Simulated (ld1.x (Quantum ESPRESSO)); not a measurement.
**A TM potential for gold, from input to tests**

Do these settings give a usable potential? It is generated, then checked for transferability, scattering, ghosts and hardness.

The numbers are computed with ld1.x (Quantum ESPRESSO) 7.5 (PBE, scalar-relativistic, spin-unpolarised reference atom).

### 1 Settings

Typed settings, in words:

* element: gold (Au, Z = 79)
* type: norm-conserving Troullier–Martins (Kleinman–Bylander form)
* frozen core: [Xe] 4f14
* valence charge: 11
* reference configuration: 5d10 6s0 6p0 (charge +1)
* partial waves: 6s (bound, empty): rc 2.35 bohr; 6p (bound, empty): rc 2.40 bohr; 5d (bound): rc 1.50 bohr
* local potential: the d channel
* core correction: a·sin(br)/r model core, default radius (core density twice the valence density)

### 2 Generating the potential

Contents of Au.in:

```
 &input
   title='Au', zed=79., rel=1, dft='PBE', iswitch=3,
   config='[Xe] 4f14 5d10 6s0 6p0',
   nld=3, rlderiv=2.60, eminld=-3.0, emaxld=5.0, deld=0.02
 /
 &inputp
   pseudotype=2, tm=.true., lloc=2,
   nlcc=.true.,
   file_pseudopw='Au.UPF', file_wfcaegen='ae.wfc', file_wfcncgen='nc.wfc', file_beta='beta', file_chi='chi'
 /
3
6S  1  0   0.00   0.00  2.35  2.35  0.0
6P  2  1   0.00   0.00  2.40  2.40  0.0
5D  3  2  10.00   0.00  1.50  1.50  0.0
 &test
   configts(1)='5d10 6s0 6p0'
 /
```

On the command line:

```console
$ ld1.x < Au.in > Au.out
```

What the program wrote to Au.out (without the banner and most projector matrices):

```text
     Program LD1 v.7.5
     --------------------------- All-electron run ----------------------------

     Au
     scalar relativistic calculation

     atomic number is 79.00
     dft =PBE   lsd =0 sic =0 latt =0  beta=0.20 tr2=1.0E-14
     Exchange-correlation= PBE
                           (   1   4   3   4   0   0   0)
     mesh =1279 r(mesh) = 100.03820 a.u. xmin = -7.00 dx = 0.01250
     1 Ry =  13.60569312 eV, c = 137.03599908

     n l     nl                  e(Ry)          e(Ha)          e(eV)
     1 0     1S 1( 2.00)     -5938.4762     -2969.2381    -80797.0841
     2 0     2S 1( 2.00)     -1048.2641      -524.1321    -14262.3597
     2 1     2P 1( 6.00)      -906.1551      -453.0776    -12328.8683
     3 0     3S 1( 2.00)      -247.8907      -123.9453     -3372.7244
     3 1     3P 1( 6.00)      -206.6805      -103.3402     -2812.0311
     4 0     4S 1( 2.00)       -54.2918       -27.1459      -738.6775
     4 1     4P 1( 6.00)       -40.7820       -20.3910      -554.8674
     3 2     3D 1(10.00)      -162.7070       -81.3535     -2213.7418
     5 0     5S 1( 2.00)        -8.5903        -4.2952      -116.8776
     5 1     5P 1( 6.00)        -5.0231        -2.5116       -68.3434
     4 2     4D 1(10.00)       -24.5747       -12.2873      -334.3554
     4 3     4F 1(14.00)        -6.5842        -3.2921       -89.5821
     5 2     5D 1(10.00)        -1.1266        -0.5633       -15.3279
     6 0     6S 1( 0.00)        -0.9710        -0.4855       -13.2112
     6 1     6P 1( 0.00)        -0.4933        -0.2467        -6.7121

     final scf error:  2.7E-15 reached in  32 iterations

     Etot =  -38023.059216 Ry,  -19011.529608 Ha, -517330.075284 eV

     Ekin =   42555.037056 Ry,   21277.518528 Ha,  578990.775021 eV
     Encl =  -94577.452851 Ry,  -47288.726425 Ha,-1286791.799840 eV
     Eh   =   14723.534594 Ry,    7361.767297 Ha,  200323.893372 eV
     Exc  =    -724.178015 Ry,    -362.089007 Ha,   -9852.943837 eV

     normalization and overlap integrals

     s(1S/1S) =  1.000000  <r> =   0.0169  <r2> =    0.0004  r(max) =   0.0104
     s(2S/2S) =  1.000000  <r> =   0.0711  <r2> =    0.0060  r(max) =   0.0604
     s(2P/2P) =  1.000000  <r> =   0.0642  <r2> =    0.0050  r(max) =   0.0501
     s(3S/3S) =  1.000000  <r> =   0.1838  <r2> =    0.0386  r(max) =   0.1704
     s(3P/3P) =  1.000000  <r> =   0.1851  <r2> =    0.0397  r(max) =   0.1683
     s(4S/4S) =  1.000000  <r> =   0.4070  <r2> =    0.1869  r(max) =   0.3841
     s(4P/4P) =  1.000000  <r> =   0.4335  <r2> =    0.2136  r(max) =   0.4038
     s(3D/3D) =  1.000000  <r> =   0.1677  <r2> =    0.0329  r(max) =   0.1378
     s(5S/5S) =  1.000000  <r> =   0.9275  <r2> =    0.9654  r(max) =   0.8441
     s(5P/5P) =  1.000000  <r> =   1.0737  <r2> =    1.3049  r(max) =   0.9565
     s(4D/4D) =  1.000000  <r> =   0.4584  <r2> =    0.2428  r(max) =   0.4088
     s(4F/4F) =  1.000000  <r> =   0.4987  <r2> =    0.3016  r(max) =   0.3746
     s(5D/5D) =  1.000000  <r> =   1.5751  <r2> =    2.9590  r(max) =   1.2129
     s(6S/6S) =  1.000000  <r> =   2.6436  <r2> =    7.9325  r(max) =   2.2379
     s(6P/6P) =  1.000000  <r> =   3.6529  <r2> =   15.2447  r(max) =   3.0589

     ------------------------ End of All-electron run ------------------------

     --------------------- Generating NC pseudopotential ---------------------

      Generating local pot.: lloc=2, matching radius rcloc =   1.5000

      Computing core charge for nlcc:

       r > 1.02 : true rho core
       r < 1.02 : rho core = a sin(br)/r    a=  21.07  b=   2.44

      Integrated core pseudo-charge :  13.52

      Wfc   6S  rcut= 2.353  Using Troullier-Martins method

      Wfc   6P  rcut= 2.412  Using Troullier-Martins method

     ------------------- End of pseudopotential generation -------------------

     [... the all-electron block is printed once more ...]


     Computing logarithmic derivative in   2.58396
     Computing logarithmic derivative in   2.58396
     Computing the partial wave expansion
     R is outside the sphere for l=    0 j= 0.00
     R is outside the sphere for l=    1 j= 0.00
       no projector for channel:   2

     ---------------------- Testing the pseudopotential ----------------------

     Au
     scalar relativistic calculation

     atomic number is 79.00   valence charge is 11.00
     dft =PBE   lsd =0 sic =0 latt =0  beta=0.20 tr2=1.0E-14
     mesh =1279 r(mesh) = 100.03820 xmin = -7.00 dx = 0.01250

     n l     nl             e AE (Ry)        e PS (Ry)    De AE-PS (Ry)
     3 2     5D   1(10.00)       -1.12658       -1.12659        0.00000
     1 0     6S   1( 0.00)       -0.97100       -0.97100        0.00000
     2 1     6P   1( 0.00)       -0.49333       -0.49333       -0.00000

     eps = 2.8E-16  iter = 11

     Etot =  -38023.059216 Ry,  -19011.529608 Ha, -517330.075284 eV
     Etotps =   -91.827289 Ry,     -45.913644 Ha,   -1249.373912 eV

     Ekin =      50.273747 Ry,      25.136874 Ha,     684.009177 eV
     Encl =    -160.316752 Ry,     -80.158376 Ha,   -2181.220534 eV
     Ehrt =      57.557887 Ry,      28.778943 Ha,     783.114943 eV
     Ecxc =     -39.342171 Ry,     -19.671085 Ha,    -535.277499 eV
     (Ecc =     -24.630128 Ry,     -12.315064 Ha,    -335.109964 eV)

     ---------------------- End of pseudopotential test ----------------------
```

Run time: 1.9 s. Hardware: 1 thread, shared host. (Generation and the later configuration tests together.)

Partial waves on a coarse radial grid (AE all-electron, PS pseudo):

| r (bohr) | 6s AE | 6s PS | 5d AE | 5d PS |
| --- | --- | --- | --- | --- |
| 0.120 | -0.1381 | 0.0129 | 0.2678 | 0.0043 |
| 0.240 | 0.1058 | 0.0268 | -0.2070 | 0.0326 |
| 0.360 | 0.1916 | 0.0425 | -0.4148 | 0.1017 |
| 0.480 | -0.0324 | 0.0611 | -0.2181 | 0.2154 |
| 0.600 | -0.2481 | 0.0839 | 0.1116 | 0.3629 |
| 0.720 | -0.3338 | 0.1121 | 0.4141 | 0.5226 |
| 0.840 | -0.2982 | 0.1471 | 0.6369 | 0.6688 |
| 0.960 | -0.1856 | 0.1900 | 0.7772 | 0.7805 |
| 1.080 | -0.0378 | 0.2416 | 0.8497 | 0.8477 |
| 1.200 | 0.1160 | 0.3015 | 0.8728 | 0.8718 |
| 1.320 | 0.2590 | 0.3681 | 0.8625 | 0.8623 |
| 1.440 | 0.3827 | 0.4382 | 0.8309 | 0.8309 |
| 1.560 | 0.4842 | 0.5074 | 0.7868 | 0.7868 |
| 1.680 | 0.5636 | 0.5706 | 0.7362 | 0.7362 |
| 1.800 | 0.6225 | 0.6234 | 0.6828 | 0.6828 |
| 1.920 | 0.6634 | 0.6630 | 0.6293 | 0.6293 |
| 2.040 | 0.6887 | 0.6885 | 0.5772 | 0.5772 |
| 2.160 | 0.7011 | 0.7010 | 0.5274 | 0.5274 |
| 2.280 | 0.7026 | 0.7026 | 0.4805 | 0.4805 |
| 2.400 | 0.6956 | 0.6956 | 0.4367 | 0.4367 |
| 2.520 | 0.6816 | 0.6816 | 0.3961 | 0.3961 |
| 2.640 | 0.6624 | 0.6624 | 0.3587 | 0.3587 |
| 2.760 | 0.6392 | 0.6392 | 0.3245 | 0.3245 |
| 2.880 | 0.6132 | 0.6132 | 0.2932 | 0.2932 |
| 3.000 | 0.5851 | 0.5851 | 0.2647 | 0.2647 |
| 3.120 | 0.5559 | 0.5559 | 0.2387 | 0.2387 |

[end of part 1 of 2]
